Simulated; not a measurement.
# MnRh: the cost of one run

Program: an electronic-structure code. Level of theory: DFT, PBE, PAW with the program's default frozen-core files, scalar-relativistic. These are calculated values, not measurements.

### 1 The starting structure

Symmetry: Pm-3m, No. 221, cubic system. The conventional cell has a = 3.044 Å, b = 3.044 Å, c = 3.044 Å, α = 90.00°, β = 90.00°, γ = 90.00°. Around Mn (site symmetry m-3m) lie 8 Rh at 2.64 Å. Around Rh (site symmetry m-3m) lie 8 Mn at 2.64 Å.

Structure file:

```cif
data_structure
_symmetry_space_group_name_H-M 'P 1'
_symmetry_Int_Tables_number 1
_cell_length_a 4.3049
_cell_length_b 3.0440
_cell_length_c 4.3049
_cell_angle_alpha 90.000
_cell_angle_beta 90.000
_cell_angle_gamma 90.000
_cell_volume 56.41
loop_
_atom_site_label
_atom_site_type_symbol
_atom_site_fract_x
_atom_site_fract_y
_atom_site_fract_z
_atom_site_occupancy
Mn1 Mn 0.00000 0.00000 0.00000 1
Mn2 Mn 0.50000 0.00000 0.50000 1
Rh1 Rh 0.50000 0.50000 0.00000 1
Rh2 Rh 0.00000 0.50000 0.50000 1
```

In patterns such as +-, the signs follow the magnetic atoms in the order of the input.

Atoms are numbered in the order of the input: Mn1, Mn2, Rh3, Rh4.

### 2 Parallel moments, PAW

input.yaml reads:

```yaml
crystal:
  lattice:
    - [0.0, 3.044, 3.044]
    - [3.044, 0.0, 0.0]
    - [0.0, 3.044, -3.044]
  atoms:
    - { symbol: Mn, position: [0.0, 0.0, 0.0], spin: 4.0 }
    - { symbol: Mn, position: [0.5, 0.0, 0.5], spin: 4.0 }
    - { symbol: Rh, position: [0.5, 0.5, 0.0] }
    - { symbol: Rh, position: [0.0, 0.5, 0.5] }
magnetization:
  spin_polarized: true
kpoints:
  mp_grid: { grid: [8, 12, 8] }
scf:
  occupations: { method: fermi_dirac, width: 0.05 }
  lower_state_search: "off"
hamiltonian:
  xc: pbe
  pseudopotentials: { kind: paw }
output:
  forces: true
  stress: true
  eigenvalues: true
```

On the command line:

```
dft run input.yaml --threads 2 --pin off --max-ram 6144MiB --backend cpu --events-out ev --progress --plain --runs-dir out
```

Q: Estimate wall time and peak memory on 2 threads of Arm Neoverse V1, shared host.

About 22 s, with a peak of 0.6 GiB.
